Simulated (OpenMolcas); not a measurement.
# C9H20 (2,3,5-trimethylhexane), step by step

We compute the energy (HF/ANO-RCC-MB), then a single-point energy (CASSCF(8,8)/ANO-RCC-VDZ), then the energy (CASPT2(8,8)/ANO-RCC-VDZ) of C9H20 (2,3,5-trimethylhexane). 

The calculation is run with OpenMolcas 26.06.

### 1 The system as given

C9H20 has 29 atoms, charge 0, and is taken as a singlet. As SMILES, `CC(C)CC(C)C(C)C`. The shape is that of a GFN2-xTB optimisation. This is one conformer, not always the lowest.

Some bond lengths: C1–C2 1.527 Å, C2–C3 1.528 Å, C2–C4 1.534 Å, C4–C5 1.542 Å, C5–C6 1.529 Å, C5–C7 1.544 Å, C7–C8 1.529 Å, C7–C9 1.528 Å, C1–H10 1.087 Å, C1–H11 1.088 Å, C1–H12 1.088 Å, C2–H13 1.096 Å, C3–H14 1.088 Å, C3–H15 1.088 Å, C3–H16 1.088 Å, C4–H17 1.092 Å. Some angles: C1–C2–C3 109.7°, C1–C2–C4 112.2°, C3–C2–C4 109.8°, C2–C4–C5 114.3°, C4–C5–C6 110.2°, C4–C5–C7 111.8°, C6–C5–C7 112.6°, C5–C7–C8 111.4°, C5–C7–C9 113.0°, C8–C7–C9 109.8°.

### 2 The energy at HF/ANO-RCC-MB (DKH2) (run 1)

The input, geom.xyz:

```xyz
29

C     -1.300900    -0.948180    -1.859200
C     -1.916680    -0.237690    -0.656610
C     -3.184220    -0.969560    -0.218290
C     -0.939050    -0.141150     0.521440
C      0.288390     0.752820     0.254250
C      0.469040     1.756770     1.393580
C      1.560160    -0.082910    -0.006770
C      2.619680     0.730120    -0.750360
C      2.159950    -0.672600     1.268490
H     -0.432490    -0.410720    -2.230470
H     -0.995500    -1.956760    -1.587230
H     -2.026090    -1.018440    -2.667550
H     -2.193430     0.779420    -0.958440
H     -2.945220    -1.982270     0.100430
H     -3.661680    -0.452880     0.611480
H     -3.895900    -1.028660    -1.038920
H     -0.616900    -1.149160     0.789410
H     -1.488990     0.257640     1.376490
H      0.093610     1.330810    -0.656400
H      1.359090     2.362380     1.244080
H      0.550630     1.249610     2.351520
H     -0.388070     2.425900     1.435160
H      1.270890    -0.915740    -0.656530
H      2.959420     1.571510    -0.151070
H      2.223720     1.114900    -1.688070
H      3.482470     0.106560    -0.975090
H      2.609280     0.104310     1.881070
H      2.935670    -1.392520     1.015040
H      1.403160    -1.183510     1.858570
```

The input, step1.input:

```
>>> EXPORT MOLCAS_PRINT=2
&GATEWAY
Coord = geom.xyz
Basis = ANO-RCC-MB
Group = NoSym
&SEWARD
&SCF
PrOrbitals = 1 1
```

Launch:

```bash
$ export MOLCAS_MEM=1860
$ pymolcas step1.input > step1.log
```

Log:

```text
--- Start Module: gateway ---
[...]
--- Stop Module: gateway /rc=_RC_ALL_IS_WELL_ ---
--- Start Module: seward ---
[...]
      Basis functions           65
--- Stop Module: seward /rc=_RC_ALL_IS_WELL_ ---
[...]
--- Start Module: scf ---
[...]
       Convergence after   8 Iterations
[...]
::    Total SCF energy                               -352.2112563278
[...]
      Total spin, S                                     0.0000000000
[...]
      Total electronic charge=   74.000000
      Total            charge=   -0.000000
[...]
      Dipole Moment (debye):
      Origin of the operator (angstrom)=   -0.0209    0.0161   -0.0046
                   X= -8.7449E-02               Y=  5.2404E-03               Z= -6.6665E-02           Total=  1.1009E-01
      Quadrupole Moment (debye*angstrom):
[...]
--- Stop Module: scf /rc=_RC_ALL_IS_WELL_ ---
[...]
```

Wall time 29 s (1 thread of Arm Neoverse V1, shared host); peak memory 0.42 GiB.

### 3 The energy at CASSCF(8,8)/ANO-RCC-VDZ (DKH2, RICD fitting) (run 2)

geom.xyz is that of step 2.

The input, step2.input:

```
&GATEWAY
  Coord = geom.xyz
  Basis = ANO-RCC-MB
  Group = NoSym

&SEWARD

&RASSCF
  FileOrb = $CurrDir/step1.ScfOrb
  Spin = 1
  Nactel = 8 0 0
  Inactive = 33
  Ras2 = 8
  OrbListing = Nothing
>>> COPY $Project.RunFile RUNFIL1
>>> COPY $Project.RasOrb INPORB

&GATEWAY
  Coord = geom.xyz
  Basis = ANO-RCC-VDZ
  Group = NoSym
  RICD

&SEWARD
>>> COPY $Project.RunFile RUNFIL2

&EXPBAS

&RASSCF
  FileOrb = $Project.ExpOrb
  Spin = 1
  Nactel = 8 0 0
  Inactive = 33
  Ras2 = 8
  OrbListing = Nothing
  OrbAppear = Compact
```

Launch:

```bash
$ export MOLCAS_MEM=1860
$ pymolcas step2.input > step2.log
```

Log:

```text
--- Start Module: gateway ---
[...]
--- Stop Module: gateway /rc=_RC_ALL_IS_WELL_ ---
[...]
      Basis functions           65
[...]
      Number of active orbitals                  8
[...]
      Spin quantum number                      0.0
[...]
      Active orbitals                            8
[...]
      Number of CSFs                          1764
[...]
      Number of root(s) required                 1
[...]
      Convergence after 26 iterations
[...]
      printout of CI-coefficients larger than  0.05 for root  1
      energy=    -352.281008
      conf/sym  11111111     Coeff  Weight
             1  22220000  -0.97938 0.95919
            18  22202000   0.05956 0.00355
      Natural orbitals and occupation numbers for root  1
      sym 1:   1.980716   1.984032   1.977435   1.974878   0.021963   0.018975   0.021361   0.020639
      ************************************************************************************************************************
      *                                                    Final results                                                     *
[...]
::    RASSCF root number  1 Total energy:   -352.28100815
[...]
      Basis functions          121
[...]
--- Start Module: expbas ---
[...]
--- Stop Module: expbas /rc=_RC_ALL_IS_WELL_ ---
--- Start Module: rasscf ---
[...]
      Convergence after 11 iterations
[...]
      Natural orbitals and occupation numbers for root  1
      sym 1:   1.980665   1.983381   1.978698   1.976063   0.021491   0.019053   0.020628   0.020021
      ************************************************************************************************************************
      *                                                    Final results                                                     *
[...]
::    RASSCF root number  1 Total energy:   -352.58696585
[...]
      Total electronic charge=   74.000000
      Total            charge=   -0.000000
[...]
      Dipole Moment (debye):
      Origin of the operator (angstrom)=   -0.0209    0.0161   -0.0046
                   X= -3.2274E-02               Y=  2.6113E-02               Z= -2.3873E-02           Total=  4.7890E-02
      Quadrupole Moment (debye*angstrom):
[...]
--- Stop Module: rasscf /rc=_RC_ALL_IS_WELL_ ---
[...]
```

Run time: 43 s. Hardware: 1 thread of Arm Neoverse V1, shared host; peak memory 0.42 GiB.

### 4 A single-point energy at CASPT2(8,8)/ANO-RCC-VDZ (DKH2, RICD fitting, ipea shift 0.25 Eh, pt2 variant SS) (run 3)

geom.xyz is that of step 3.

The input, step3.inp:

```
&GATEWAY
Coord=geom.xyz
Basis=ANO-RCC-VDZ
Group=NoSym
RICD
&SEWARD
&RASSCF
FileOrb=$CurrDir/step2.RasOrb
Spin=1
Nactel=8 0 0
Inactive=33
Ras2=8
OrbListing=Nothing
OrbAppear=Compact
&CASPT2
Imaginary=0.2
```

Launch:

```bash
$ export MOLCAS_MEM=1860
$ pymolcas step3.inp > step3.log
```

Log:

```text
--- Start Module: gateway ---
[...]
--- Stop Module: gateway /rc=_RC_ALL_IS_WELL_ ---
[...]
      Basis functions          121
[...]
--- Start Module: rasscf ---
[...]
      Number of active orbitals                  8
[...]
      Spin quantum number                      0.0
[...]
      Active orbitals                            8
[...]
      Number of CSFs                          1764
[...]
      Number of root(s) required                 1
[...]
      Convergence after  5 iterations
[...]
      printout of CI-coefficients larger than  0.05 for root  1
      energy=    -352.586966
      conf/sym  11111111     Coeff  Weight
             1  22220000  -0.97983 0.96006
            18  22202000   0.05311 0.00282
      Natural orbitals and occupation numbers for root  1
      sym 1:   1.980665   1.983382   1.978698   1.976063   0.021490   0.019053   0.020628   0.020020
      ************************************************************************************************************************
      *                                                    Final results                                                     *
[...]
::    RASSCF root number  1 Total energy:   -352.58696585
[...]
      Total electronic charge=   74.000000
      Total            charge=   -0.000000
[...]
      Dipole Moment (debye):
      Origin of the operator (angstrom)=   -0.0209    0.0161   -0.0046
                   X= -3.2257E-02               Y=  2.6081E-02               Z= -2.3888E-02           Total=  4.7868E-02
      Quadrupole Moment (debye*angstrom):
[...]
--- Stop Module: rasscf /rc=_RC_ALL_IS_WELL_ ---
[...]
--- Start Module: caspt2 ---
[...]
      E2 (Variational):          -0.7628673194
      Total energy:            -353.3498331654
[...]
      Reference weight:           0.77821
[...]
::    CASPT2 Root  1     Total energy:   -353.34983317
[...]
--- Stop Module: caspt2 /rc=_RC_ALL_IS_WELL_ ---
[...]
```

It took 20 s on 1 thread of Arm Neoverse V1, shared host; peak memory 0.084 GiB.

### 5 What came out

| quantity | value |
| --- | --- |
| run 1, HF/ANO-RCC-MB: total energy | -352.21126 Eh |
| run 1, HF/ANO-RCC-MB: dipole moment | 0.11 D |
| run 1, HF/ANO-RCC-MB: HOMO energy | -12.88 eV |
| run 1, HF/ANO-RCC-MB: LUMO energy | 11.91 eV |
| run 1, HF/ANO-RCC-MB: HOMO–LUMO gap | 24.79 eV |
| run 2, CASSCF(8,8)/ANO-RCC-VDZ: total energy | -352.58697 Eh |
| run 2, CASSCF(8,8)/ANO-RCC-VDZ: dipole moment (CASSCF density) | 0.05 D |
| run 3, CASPT2(8,8)/ANO-RCC-VDZ: total energy | -353.34983 Eh |
| run 3, CASPT2(8,8)/ANO-RCC-VDZ: dipole moment (CASSCF density) | 0.05 D |

**Reading.** Mulliken charges (run 1, HF/ANO-RCC-MB) run from -0.47 on C9 to +0.15 on H26; they depend strongly on the basis. Mulliken charges (run 3, CASPT2(8,8)/ANO-RCC-VDZ) of the CASSCF density run from -0.26 on C6 to +0.13 on H23.
